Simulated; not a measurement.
# SrRe: response to strain

Aim: deform SrRe (z strained by -4 % at fixed volume) and compute stress, forces and field gradients with LAPW, PAW and all-electron datasets made for the crystal.

Method: DFT r²SCAN, scalar-relativistic.

7 further runs of the same task are left out: 6 that didn't finish, 1 set aside as unsound or not needed.

### Step 1. Starting point

The structure is trigonal, space group R-3m (No. 166). Conventional cell: a = 2.943 Å, b = 2.943 Å, c = 16.555 Å, α = 90.00°, β = 90.00°, γ = 120.00°. Around Re (site symmetry -3m) lie 6 Re at 2.94 Å and 6 Sr at 3.24 Å. Around Sr (site symmetry -3m) lie 6 Sr at 2.94 Å and 6 Re at 3.24 Å.

As a file:

```cif
data_structure
_symmetry_space_group_name_H-M 'P 1'
_symmetry_Int_Tables_number 1
_cell_length_a 5.7740
_cell_length_b 5.7740
_cell_length_c 5.7740
_cell_angle_alpha 29.533
_cell_angle_beta 29.533
_cell_angle_gamma 29.533
_cell_volume 41.40
loop_
_atom_site_label
_atom_site_type_symbol
_atom_site_fract_x
_atom_site_fract_y
_atom_site_fract_z
_atom_site_occupancy
Re1 Re 0.00000 0.00000 0.00000 1
Sr1 Sr 0.50000 0.50000 0.50000 1
```

Atoms are numbered in the order of the input: Re1, Sr2.

### Step 2. The deformed structure

Space group R-3m before, R-3m after.

### Step 3. LAPW, all electrons

input.yaml reads:

```yaml
crystal:
  lattice:
    - [1.5020024959, -0.8671815453, 5.2975351627]
    - [0.0, 1.7343630907, 5.2975351627]
    - [-1.5020024959, -0.8671815453, 5.2975351627]
  atoms:
    - { symbol: Re, position: [0.0, 0.0, 0.0] }
    - { symbol: Sr, position: [0.5, 0.5, 0.5] }
kpoints:
  mp_grid: { grid: [12, 12, 12] }
scf:
  occupations: { method: fermi_dirac, width: 0.05 }
hamiltonian:
  xc: r2scan
  pseudopotentials: { kind: all_electron, lapw: { basis_error: 0.00025 } }
output:
  forces: true
  stress: true
  eigenvalues: true
```

Run with:

```bash
dft run input.yaml --threads 1 --pin off --max-ram 2048MiB --backend cpu --events-out ev --progress --plain --runs-dir out
```

### Step 4. PAW on the default files

input.yaml: that of step 3 with these lines changed.

```diff
@@ -14,3 +14,3 @@
   xc: r2scan
-  pseudopotentials: { kind: all_electron, lapw: { basis_error: 0.00025 } }
+  pseudopotentials: { kind: paw }
 output:
@@ -19 +19,2 @@
   eigenvalues: true
+  efg: { contact_densities: true }
```

### Step 5. Datasets made for this crystal

input.yaml: that of step 4 with these lines changed.

```diff
@@ -14,3 +14,3 @@
   xc: r2scan
-  pseudopotentials: { kind: paw }
+  pseudopotentials: { kind: all_electron, datasets: crystal }
 output:
```

(Steps that only read results are left out.)

**Question.** What will these runs give? Wanted: pressure; largest shear or deviatoric stress.

The runs gave:

```
                                 quantity                                           value
                                 pressure  LAPW 1.32, PAW 1.33, crystal datasets 1.32 GPa
largest shear or deviatoric stress (LAPW)                                        4.15 GPa
```

The largest part of the stress beyond the pressure is 4.15 GPa in size, in the zz component; the atoms are carried along and not relaxed. No run of the undeformed cell stands beside it, so the pressure holds what the given cell had before the change. PAW: stress within 0.01 GPa of LAPW. Crystal datasets: stress within 0.01 GPa of LAPW. Spin-orbit coupling is left out, though the cell holds Re; in elements this heavy it can shift bands and gaps by tenths of an eV.

Cost: 3 timed runs behind this (inputs of 2 atoms) took 21 s to 2 min of wall time each, on one thread of Arm Neoverse V1. The hosts were shared, so the times are rough. The program was a development build.
